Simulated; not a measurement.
# Si10Cl2 slab: relaxing the atoms and phonons

Aim: for Si10Cl2 slab, 2 runs in a chain (relaxing the atoms and phonons).

Program: an electronic-structure code. Level of theory: DFT LDA, scalar-relativistic, plane waves, PAW. These are calculated values, not measurements.

## 1. Starting point

It takes space group P-3m1 (No. 164, trigonal). The conventional cell has a = 3.840 Å, b = 3.840 Å, c = 31.466 Å, α = 90.00°, β = 90.00°, γ = 120.00°. Si (site symmetry 3m) has 1 Cl at 2.07 Å and 3 Si at 2.35 Å as nearest neighbours. Si (site symmetry 3m) is surrounded by 4 Si at 2.35 Å. Around Cl (site symmetry 3m) lie 1 Si at 2.07 Å.

As a file:

```cif
data_structure
_symmetry_space_group_name_H-M 'P-3m1'
_symmetry_Int_Tables_number 164
_cell_length_a 3.8403
_cell_length_b 3.8403
_cell_length_c 31.4663
_cell_angle_alpha 90.000
_cell_angle_beta 90.000
_cell_angle_gamma 120.000
_cell_volume 401.89
loop_
_atom_site_label
_atom_site_type_symbol
_atom_site_symmetry_multiplicity
_atom_site_Wyckoff_symbol
_atom_site_fract_x
_atom_site_fract_y
_atom_site_fract_z
_atom_site_occupancy
Si1 Si 2 d 0.33333 0.66667 0.28825 1
Si2 Si 2 c 0.00000 0.00000 0.31316 1
Si3 Si 2 c 0.00000 0.00000 0.38789 1
Si4 Si 2 d 0.66667 0.33333 0.41281 1
Si5 Si 2 d 0.66667 0.33333 0.48754 1
Cl1 Cl 2 d 0.66667 0.33333 0.77754 1
```

## 2. Relaxing the atoms: Si10Cl2 slab, no spin

The input, input.yaml:

```yaml
crystal:
  lattice:
    - [3.8402969286, 0.0, 0.0]
    - [1.9201484643, 3.3257946983, 0.0]
    - [0.0, 0.0, 31.4662545759]
  atoms:
    - { symbol: Si, position: [0.3333333333, 0.3333333333, 0.2882453003] }
    - { symbol: Si, position: [-0.3333333333, 0.6666666667, 0.3131576179] }
    - { symbol: Si, position: [-0.3333333333, 0.6666666667, 0.3878945708] }
    - { symbol: Si, position: [0.0, 0.0, 0.4128068884] }
    - { symbol: Si, position: [0.0, 0.0, 0.4875438412] }
    - { symbol: Si, position: [0.3333333333, 0.3333333333, 0.5124561588] }
    - { symbol: Si, position: [0.3333333333, 0.3333333333, 0.5871931116] }
    - { symbol: Si, position: [-0.3333333333, 0.6666666667, 0.6121054292] }
    - { symbol: Si, position: [-0.3333333333, 0.6666666667, 0.6868423821] }
    - { symbol: Si, position: [0.0, 0.0, 0.7117546997] }
    - { symbol: Cl, position: [0.0, 0.0, 0.7775394595] }
    - { symbol: Cl, position: [0.3333333333, 0.3333333333, 0.2224605405] }
scf:
  occupations: { method: fixed }
output:
  forces: true
  write_density: true
  write_potential: true
  elf: true
  volumetric_format: npy
hamiltonian:
  xc: lda
kpoints:
  mp_grid: { grid: [8, 8, 1] }
relax:
  f_tol: 0.003
  max_steps: 40
```

Run with:

```
$ dft run input.yaml --threads 4 --pin off --max-ram 10240MiB --backend cpu --events-out ev --progress --plain --runs-dir out
```

Output:

```text
Warning: RAYON_NUM_THREADS=4 ignored (pool sized by the plan → 4); use --threads N
Engine: dft, x86_64-unknown-linux-gnu
Pseudopotentials: kind: paw
Pseudopotential: Si, paw, valence charge 4, recommended cutoff 420 eV (normal), Si.paw
Pseudopotential: Cl, paw, valence charge 7, recommended cutoff 420 eV (normal), Cl.paw
Functional definition: SPW92
  exchange = slater_x
  correlation = pw_c
Crystal: 12 atoms, lattice volume = 401.888 Å³
Basis set: ecut = 420 eV, 7845 PW (Γ)
Bands: 39, of which v1, the nominal top of the filled ones, is band 27 counted from 1 (26 counted from 0)
Symmetry: 12 space group operations
Space group: P-3m1 (ITA 164), of the structure as read, at distance tolerance 7.4e-5 Å
k-points: 10 of 64
Non-local potential: Si, projectors of the file, l = 0: 2, l = 1: 2, l = 2: 2
Non-local potential: Cl, projectors of the file, l = 0: 2, l = 1: 2, l = 2: 2
PAW form: soft (Blöchl's): semilocal exchange-correlation on the pseudo side does not see the compensation charge
PAW frozen core: Si, regenerated for the run's functional, and the local potential with it (the file was generated under x = pbe(κ = 0.804, μ = 0.2195149727645171), c = pbe(β = 0.06672455060314922))
PAW frozen core: Cl, regenerated for the run's functional, and the local potential with it (the file was generated under x = pbe(κ = 0.804, μ = 0.2195149727645171), c = pbe(β = 0.06672455060314922))
PAW one-centre angular grid: Si, 110 points (default); XC on 64 Gauss nodes
PAW one-centre angular grid: Cl, 110 points (default); XC on 64 Gauss nodes
Initial density: superposition of atomic densities (neutral atoms: chi_scale 0, normalization atom), corrected by the library's trained network
Initial wavefunctions: pseudopotential atomic-orbital guess
Functional: x = slater, c = lda
SCF iter   1: F=—  HF=-8177.073467 eV  |F-HF|=—  |Δ(HF+E_count)|=         —  Δρ=3.57e-3  dr2=5.30e-2  ethr=1.77e-3  ⟨swp⟩=5.7  Hψ=1835  notcnv=0  defer=93
preconditioner: auto → Resta (q_TF=auto, 1.953 Å⁻¹)  ε∞=3.5  [insulator: Δε(μ)=0.718 eV  Ē_g=8.611 eV  n_scr=48 (ndim 8)  ℏωp=13.6 eV  f_vac=0.352  ε∞_Penn≈3.5  vacuum switching on, ρ_ref=5.4e-3 e/Å³]
SCF iter   2: F=—  HF=-8177.063487 eV  |F-HF|=—  |Δ(HF+E_count)|=   9.98e-3  Δρ=1.94e-3  dr2=1.14e-2  ethr=9.82e-5  ⟨swp⟩=2.6  Hψ=616  notcnv=0  defer=100
SCF iter   3: F=—  HF=-8177.062203 eV  |F-HF|=—  |Δ(HF+E_count)|=   1.28e-3  Δρ=6.04e-4  dr2=6.39e-3  ethr=2.11e-5  ⟨swp⟩=3.6  Hψ=580  notcnv=0  defer=100
SCF iter   4: F=—  HF=-8177.061580 eV  |F-HF|=—  |Δ(HF+E_count)|=   6.23e-4  Δρ=1.45e-4  dr2=1.83e-4  ethr=1.18e-5  ⟨swp⟩=2.7  Hψ=425  notcnv=0  defer=100
SCF iter   5: F=—  HF=-8177.061687 eV  |F-HF|=—  |Δ(HF+E_count)|=   1.07e-4  Δρ=3.79e-5  dr2=9.13e-6  ethr=3.38e-7  ⟨swp⟩=2.5  Hψ=640  notcnv=0  defer=99
SCF iter   6: F=—  HF=-8177.061689 eV  |F-HF|=—  |Δ(HF+E_count)|=   2.35e-6  Δρ=1.32e-5  dr2=1.99e-6  ethr=1.69e-8  ⟨swp⟩=2.1  Hψ=539  notcnv=0  defer=99
SCF iter   7: F=-8177.061689 eV  HF=-8177.061689 eV  |F-HF|=6.18e-8  |Δ(HF+E_count)|=   2.20e-7  Δρ=4.04e-6  dr2=1.31e-7  ethr=4.17e-10  ⟨swp⟩=9.9  Hψ=3196  notcnv=0
SCF 1 converged in 7 iterations: F = -8177.061689 eV  dr2 = 1.31e-7
relax step   1: F+E_penalty+E_count = -8177.06168893 eV  Δ(F+E_penalty+E_count) = +0.000e0 eV  max|allowed force component| = 3.106e-1 eV/Å  Δτ_max = 0.0000 Å  (7 SCF iters, dr2 threshold 2.25e-7 eV, accepted)
Initial density: handed on by an earlier stage of this run
Initial wavefunctions: those handed on with the density
iter 1 solved again at ethr=1.78e-4 eV; its pass at ethr=3.10e-3 eV (dr2=9.62e-2 eV) is discarded
SCF iter   1: F=—  HF=-8177.097510 eV  |F-HF|=—  |Δ(HF+E_count)|=         —  Δρ=5.00e-3  dr2=9.59e-2  ethr=1.78e-4  ⟨swp⟩=2.0  Hψ=1739  notcnv=0  defer=98
preconditioner: auto → Resta (q_TF=auto, 1.953 Å⁻¹)  ε∞=3.5  [insulator: Δε(μ)=0.656 eV  Ē_g=8.633 eV  n_scr=48 (ndim 8)  ℏωp=13.6 eV  f_vac=0.357  ε∞_Penn≈3.5  vacuum switching on, ρ_ref=5.4e-3 e/Å³]
SCF iter   2: F=—  HF=-8177.082604 eV  |F-HF|=—  |Δ(HF+E_count)|=   1.49e-2  Δρ=2.13e-3  dr2=1.96e-2  ethr=1.78e-4  ⟨swp⟩=2.6  Hψ=540  notcnv=0  defer=98
SCF iter   3: F=—  HF=-8177.080112 eV  |F-HF|=—  |Δ(HF+E_count)|=   2.49e-3  Δρ=1.23e-3  dr2=5.52e-3  ethr=3.63e-5  ⟨swp⟩=2.4  Hψ=432  notcnv=0  defer=100
SCF iter   4: F=—  HF=-8177.079429 eV  |F-HF|=—  |Δ(HF+E_count)|=   6.83e-4  Δρ=1.67e-4  dr2=5.03e-4  ethr=1.02e-5  ⟨swp⟩=2.7  Hψ=636  notcnv=0  defer=100
SCF iter   5: F=—  HF=-8177.079370 eV  |F-HF|=—  |Δ(HF+E_count)|=   5.91e-5  Δρ=4.97e-5  dr2=1.25e-5  ethr=9.32e-7  ⟨swp⟩=2.0  Hψ=494  notcnv=0  defer=100
SCF iter   6: F=-8177.079373 eV  HF=-8177.079373 eV  |F-HF|=4.47e-7  |Δ(HF+E_count)|=   2.96e-6  Δρ=1.74e-5  dr2=1.16e-6  ethr=1.12e-8  ⟨swp⟩=12.1  Hψ=3293  notcnv=0
SCF 2 converged in 6 iterations: F = -8177.079373 eV  dr2 = 1.16e-6
  Residual-converged pass: ⟨swp⟩=1.0  Hψ=430  notcnv=0  max |occ|·‖R‖ = 7.1e-9 eV (tolerance 1.0e-8 eV)  dr2=1.16e-6  dr2_onsite=6.54e-9  max |Δocc| = 0.0e0
relax step   2: F+E_penalty+E_count = -8177.07937319 eV  Δ(F+E_penalty+E_count) = -1.768e-2 eV  max|allowed force component| = 7.880e-2 eV/Å  Δτ_max = 0.0993 Å  (6 SCF iters, dr2 threshold 6.03e-6 eV, accepted)
SCF iter   1: F=—  HF=-8177.080662 eV  |F-HF|=—  |Δ(HF+E_count)|=         —  Δρ=6.23e-4  dr2=1.34e-3  ethr=2.87e-5  ⟨swp⟩=4.0  Hψ=888  notcnv=0  defer=100
preconditioner: auto → Resta (q_TF=auto, 1.953 Å⁻¹)  ε∞=3.5  [insulator: Δε(μ)=0.669 eV  Ē_g=8.642 eV  n_scr=48 (ndim 8)  ℏωp=13.6 eV  f_vac=0.356  ε∞_Penn≈3.5  vacuum switching on, ρ_ref=5.4e-3 e/Å³]
SCF iter   2: F=—  HF=-8177.080433 eV  |F-HF|=—  |Δ(HF+E_count)|=   2.29e-4  Δρ=2.78e-4  dr2=2.53e-4  ethr=2.48e-6  ⟨swp⟩=2.3  Hψ=672  notcnv=0  defer=99
SCF iter   3: F=—  HF=-8177.080492 eV  |F-HF|=—  |Δ(HF+E_count)|=   5.88e-5  Δρ=1.45e-4  dr2=7.09e-5  ethr=4.69e-7  ⟨swp⟩=2.0  Hψ=398  notcnv=0  defer=91
SCF iter   4: F=—  HF=-8177.080482 eV  |F-HF|=—  |Δ(HF+E_count)|=   9.83e-6  Δρ=2.35e-5  dr2=1.68e-5  ethr=1.31e-7  ⟨swp⟩=2.7  Hψ=570  notcnv=0  defer=91
SCF iter   5: F=-8177.080480 eV  HF=-8177.080480 eV  |F-HF|=7.54e-8  |Δ(HF+E_count)|=   2.10e-6  Δρ=6.85e-6  dr2=2.40e-7  ethr=7.19e-10  ⟨swp⟩=10.6  Hψ=3254  notcnv=0
SCF 3 converged in 5 iterations: F = -8177.080480 eV  dr2 = 2.40e-7
relax step   3: F+E_penalty+E_count = -8177.08047951 eV  Δ(F+E_penalty+E_count) = -1.106e-3 eV  max|allowed force component| = 1.879e-2 eV/Å  Δτ_max = 0.0134 Å  (5 SCF iters, dr2 threshold 3.88e-7 eV, accepted)
SCF iter   1: F=—  HF=-8177.080430 eV  |F-HF|=—  |Δ(HF+E_count)|=         —  Δρ=1.36e-4  dr2=9.71e-5  ethr=1.14e-6  ⟨swp⟩=3.4  Hψ=986  notcnv=0  defer=100
preconditioner: auto → Resta (q_TF=auto, 1.953 Å⁻¹)  ε∞=3.5  [insulator: Δε(μ)=0.663 eV  Ē_g=8.641 eV  n_scr=48 (ndim 8)  ℏωp=13.6 eV  f_vac=0.357  ε∞_Penn≈3.5  vacuum switching on, ρ_ref=5.4e-3 e/Å³]
SCF iter   2: F=—  HF=-8177.080420 eV  |F-HF|=—  |Δ(HF+E_count)|=   1.06e-5  Δρ=5.58e-5  dr2=2.07e-5  ethr=1.80e-7  ⟨swp⟩=1.6  Hψ=552  notcnv=0  defer=84
SCF iter   3: F=—  HF=-8177.080529 eV  |F-HF|=—  |Δ(HF+E_count)|=   1.09e-4  Δρ=3.56e-5  dr2=4.81e-6  ethr=3.82e-8  ⟨swp⟩=2.1  Hψ=415  notcnv=0  defer=61
SCF iter   4: F=—  HF=-8177.080528 eV  |F-HF|=—  |Δ(HF+E_count)|=   7.34e-7  Δρ=3.78e-6  dr2=1.92e-7  ethr=8.91e-9  ⟨swp⟩=2.8  Hψ=559  notcnv=0  defer=61
SCF iter   5: F=-8177.080528 eV  HF=-8177.080528 eV  |F-HF|=3.66e-9  |Δ(HF+E_count)|=   2.28e-8  Δρ=1.34e-6  dr2=9.96e-9  ethr=4.09e-11  ⟨swp⟩=8.3  Hψ=2871  notcnv=0
SCF 4 converged in 5 iterations: F = -8177.080528 eV  dr2 = 9.96e-9
relax step   4: F+E_penalty+E_count = -8177.08052805 eV  Δ(F+E_penalty+E_count) = -4.854e-5 eV  max|allowed force component| = 1.106e-3 eV/Å  Δτ_max = 0.0023 Å  (5 SCF iters, dr2 threshold 2.21e-8 eV, accepted)
iter 1 solved again at ethr=1.84e-11 eV; its pass at ethr=3.10e-3 eV (dr2=9.94e-9 eV) is discarded
SCF iter   1: F=—  HF=-8177.080528 eV  |F-HF|=—  |Δ(HF+E_count)|=         —  Δρ=1.34e-6  dr2=9.97e-9  ethr=1.84e-11  ⟨swp⟩=1.0  Hψ=1028  notcnv=0  defer=60
preconditioner: auto → Resta (q_TF=auto, 1.953 Å⁻¹)  ε∞=3.5  [insulator: Δε(μ)=0.663 eV  Ē_g=8.642 eV  n_scr=48 (ndim 8)  ℏωp=13.6 eV  f_vac=0.357  ε∞_Penn≈3.5  vacuum switching on, ρ_ref=5.4e-3 e/Å³]
SCF iter   2: F=-8177.080528 eV  HF=-8177.080528 eV  |F-HF|=1.11e-10  |Δ(HF+E_count)|=  6.59e-10  Δρ=7.02e-7  dr2=2.23e-9  ethr=1.67e-11  ⟨swp⟩=7.0  Hψ=2439  notcnv=0
SCF 5 converged in 2 iterations: F = -8177.080528 eV  dr2 = 2.23e-9
relax step   5: F+E_penalty+E_count = -8177.08052805 eV  Δ(F+E_penalty+E_count) = -2.904e-9 eV  max|allowed force component| = 1.113e-3 eV/Å  Δτ_max = 0.0000 Å  (2 SCF iters, accepted)
NSCF: frozen V_eff on 10 k-points
the band table was solved once a step of the walk had ended and its energy, with any forces and stress, was formed, with the checks that follow a solve (2594 applications of the Hamiltonian). They found nothing against the state; the energy, forces and stress were not computed again (output.eigenvalues in the input reference)
WARN: The output density's exchange-correlation potential varies sharply where the density is thin. Do not read a vacuum level from v_tot or v_xc, or from such a field of the output density. On a cell that repeats whose density bears no net charge and no dipole along the vacuum's axis use v_es (v_loc + v_h of the components); under efield.dipole_correction with no amplitude use v_es + v_field, which holds any external_charges[].barrier, or the levels of the report's work_function block, which leave it out; under a non-zero efield.amplitude the vacuum is tilted and has no level; on a cell that repeats and bears such a dipole with no correction it is tilted too, and efield.dipole_correction with no amplitude gives each side of its ramp a level where efield: is served; in a cell that repeats whose density bears a net charge (total_charge, or a fill off its count) it is curved and has none; of a slab under crystal.periodic whose density bears no net charge use v_es, which has a level on each side, short of where the two are joined; of another it falls or rises all the way out and has none; of a slab beside external_charges read slab_vacuum_level instead, which it has where they leave it neutral. The grid or the basis barely resolves most such structure, and the values can differ between equally converged runs; as a rule a tighter scf.convergence.dr2_threshold does not remove it. Where the density itself ripples (under the LDA too) a higher basis.ecutwfc lessens it. The files hold the spikes' plane waves up to the density's cutoff. Files: v_tot_of_output_density and the like, and their columns of v_z.tsv (output.write_potential); v_xc_of_output_density and the like, and their columns of v_comp_z.tsv (output.write_potential_components). Measured: with its Gaussian average of σ = 0.25 Å subtracted twice, the exchange-correlation potential is over 0.1 eV at 78 of the grid points where the equally averaged density (valence and model cores) is under 1e-3 e/Å³, and 0.201 eV at the most among them, at an averaged density of 5.2e-5 e/Å³. The input density's (outcome.potential() and, of a run that writes arrays, v_tot and v_xc) is over 0.1 eV, so measured, at 80 points of its own thin density, 0.201 eV at the most. See output.write_potential in the manual, Limitations
SCF converged after 2 iterations
Free energy (F): -8177.080528 eV
Harris-Foulkes:  -8177.080528 eV  (|F-HF|=1.11e-10)
Internal energy: -8177.080528 eV  (E = F + TS)
E sigma→0 (E₀):  -8177.080528 eV
Fermi energy:    1.100289 eV
--- Per-component energies (eV) ---
  E_band       = -241.257606
  E_kinetic    = 728.703995
  E_local      = -14735.734353  (includes V_loc(G=0)·N_el)
  E_nonlocal   = 330.774439
  E_hartree    = 7086.884720
  E_xc         = -759.435745
  E_vxc        = -713.610219  (∫ρ·V_xc dr)
  E_paw        = -6111.921804  (= ΣΔE_a)
  E_vpaw       = -25.161196  (= ΣTr[D̂ρ^β])
  E_aug_tail   = 0.000257  (compensation charges beyond the density's cutoff)
  E_ewald      = 5282.423673
  E_core_change = 1.224291  (= ΣΔE_core)
  E_smearing   = -0.000000  (= −TS)
  E_closure    = 0.000000  (closes the sum)
  Σ components = -8177.080528   (vs F -8177.080528, Δ=0.00e0)
--- Forces (eV/Å), atoms counted from 1 ---
  atom   1  Si     0.00000000    -0.00000000    -0.00061123
  atom   2  Si     0.00000000     0.00000000    -0.00077572
  atom   3  Si     0.00000000    -0.00000000    -0.00016088
  atom   4  Si     0.00000000     0.00000000    -0.00111300
  atom   5  Si     0.00000000    -0.00000000     0.00106811
  atom   6  Si     0.00000000     0.00000000    -0.00106811
  atom   7  Si     0.00000000    -0.00000000     0.00111300
  atom   8  Si    -0.00000000     0.00000000     0.00016088
  atom   9  Si     0.00000000    -0.00000000     0.00077572
  atom  10  Si    -0.00000000     0.00000000     0.00061123
  atom  11  Cl     0.00000000    -0.00000000    -0.00066472
  atom  12  Cl     0.00000000     0.00000000     0.00066472
  max |Σ_I F_I| component: 1.11e-16 eV/Å
--- Band table (eV; the first three rows and the last of 10) ---
  k-point 0: bands = ["-14.6838", "-14.6838", "-10.7680", "-10.4025", "-9.8434", "-9.2020", "-8.6809", "-5.6128", "-4.9872", "-4.1218", "-2.9222", "-1.5592", "-1.5592", "-1.5592", "-1.5592", "-1.4266", "-0.0395", "-0.0395", "0.1689", "0.1974", "0.1974", "0.5508", "0.5508", "0.9196", "0.9196", "1.1003", "1.1003", "2.5105", "2.6403", "2.8230", "3.1969", "3.4910", "3.8587", "3.8587", "4.3121", "4.3121", "4.4279", "4.4389", "4.4389"]
  k-point 1: bands = ["-14.6479", "-14.6479", "-10.5876", "-10.2260", "-9.6724", "-9.0346", "-8.5078", "-5.5435", "-4.9459", "-4.1016", "-2.9506", "-1.9944", "-1.9592", "-1.6501", "-1.6500", "-1.5620", "-1.2497", "-0.8737", "-0.5349", "-0.4321", "-0.1607", "-0.1343", "-0.0206", "0.2859", "0.3595", "0.6999", "0.8995", "3.0393", "3.1978", "3.2233", "3.5205", "3.8221", "3.9879", "4.2260", "4.3323", "4.5747", "4.6984", "4.7346", "4.7945"]
  k-point 2: bands = ["-14.5593", "-14.5593", "-10.0572", "-9.7086", "-9.1732", "-8.5478", "-8.0042", "-5.5038", "-4.9824", "-4.2817", "-3.5579", "-3.0642", "-2.9492", "-2.7644", "-2.4376", "-1.8688", "-1.8679", "-1.7902", "-1.7587", "-1.3935", "-1.0434", "-0.6911", "-0.6902", "-0.2086", "0.0222", "0.2572", "0.4588", "2.3169", "2.5417", "2.9034", "3.2872", "3.6007", "4.0567", "4.2366", "4.6108", "4.8087", "5.0134", "5.5904", "5.8600"]
  k-point 9: bands = ["-14.4026", "-14.4026", "-7.9745", "-7.8503", "-7.6361", "-7.3564", "-6.7199", "-6.6689", "-5.9099", "-5.6763", "-5.5775", "-5.5251", "-3.5671", "-3.5453", "-3.4185", "-3.3735", "-3.0427", "-2.7983", "-2.6405", "-2.5242", "-2.4331", "-1.7321", "-1.7279", "-1.2736", "-1.2160", "-0.7077", "-0.6601", "2.6658", "3.3119", "3.3332", "3.7289", "4.5977", "4.7253", "5.1399", "5.1902", "5.6957", "5.7926", "6.1783", "6.2199"]
--- Relaxed structure (5 steps of the walk, 5 accepted, 0 SCFs on fresh bases) ---
  F+E_penalty+E_count = -8177.08052805 eV   max|allowed force component| = 1.113e-3 eV/Å
  atoms:
    - { symbol: Si, position: [0.3333333333333335, 0.33333333333333326, 0.29057137129370064] }
    - { symbol: Si, position: [-0.3333333333333333, 0.6666666666666665, 0.31450014891086703] }
    - { symbol: Si, position: [-0.3333333333333333, 0.6666666666666665, 0.38894443624848546] }
    - { symbol: Si, position: [-1.1340921920815922e-19, 2.2681843841631916e-19, 0.41345468664293217] }
    - { symbol: Si, position: [-3.8960031735662826e-20, 7.792006347132641e-20, 0.4877663825443384] }
    - { symbol: Si, position: [0.3333333333333335, 0.33333333333333326, 0.5122336174556616] }
    - { symbol: Si, position: [0.3333333333333335, 0.33333333333333326, 0.5865453133570678] }
    - { symbol: Si, position: [-0.3333333333333333, 0.6666666666666665, 0.6110555637515146] }
    - { symbol: Si, position: [-0.3333333333333333, 0.6666666666666665, 0.685499851089133] }
    - { symbol: Si, position: [4.072223074028412e-19, -8.14444614805684e-19, 0.7094286287062993] }
    - { symbol: Cl, position: [4.884787141895868e-19, -9.769574283791736e-19, 0.7747492484839011] }
    - { symbol: Cl, position: [0.3333333333333335, 0.33333333333333326, 0.22525075151609886] }
```

It took 6.5 s on 4 threads of Intel Xeon 6975P-C (Granite Rapids), shared host; peak memory 0.82 GiB.

Step by step:

| step | E - E(step 1) (eV/cell) | largest force component (eV/Å) |
| --- | --- | --- |
| 1 | 0.0000 | 0.3106 |
| 2 | -0.0177 | 0.0788 |
| 3 | -0.0188 | 0.0188 |
| 4 | -0.0188 | 0.0011 |
| 5 | -0.0188 | 0.0011 |

Step 1 is the start.

Density in a lattice plane of the grid's cell (edges 3.84 and 31.47 Å, at 0.000 of the third edge), which holds Si and Cl.

Ten even steps from '0' (0.00 e/Å³) to '9' (1.39 e/Å³):
```
000000
000000
000000
730003
940004
032123
000000
002420
000000
132123
420002
132123
000000
002420
000100
000000
000000
000000
000000
000000
```
Columns run along the first of these edges and rows up along the second, over one cell in 6 and 20 even steps from the bottom left corner. Atoms in the plane (fractional): Si at (1.00, 0.41), Si at (1.00, 0.49), Si at (0.00, 0.71), Cl at (0.00, 0.77).

ELF in the same plane.

Values, 12 rows by 6 columns:
```
0.00 0.00 0.00 0.00 0.00 0.00
0.14 0.11 0.03 0.00 0.03 0.11
0.82 0.75 0.27 0.02 0.27 0.75
0.21 0.31 0.39 0.39 0.39 0.31
0.03 0.17 0.70 0.89 0.70 0.17
0.21 0.74 0.82 0.57 0.82 0.74
0.43 0.50 0.70 0.43 0.70 0.50
0.02 0.08 0.39 0.59 0.39 0.08
0.01 0.04 0.27 0.41 0.27 0.04
0.00 0.00 0.03 0.05 0.03 0.00
0.00 0.00 0.00 0.00 0.00 0.00
0.00 0.00 0.00 0.00 0.00 0.00
```
Columns run along the first of these edges and rows up along the second, over one cell in 6 and 12 even steps from the bottom left corner. Atoms in the plane (fractional): Si at (1.00, 0.41), Si at (1.00, 0.49), Si at (0.00, 0.71), Cl at (0.00, 0.77).

Both are smooth fields of the valence electrons: close to the nuclei they are not physical.

The highest ELF values outside the cores: 0.96 on the Si–Si line, 1.0 Å from Si; 0.90 beside Cl, off the lines to its neighbours, 0.8 Å from Cl; 0.84 in the shell around Cl, 0.9 Å from Cl.

[end of part 1 of 2]
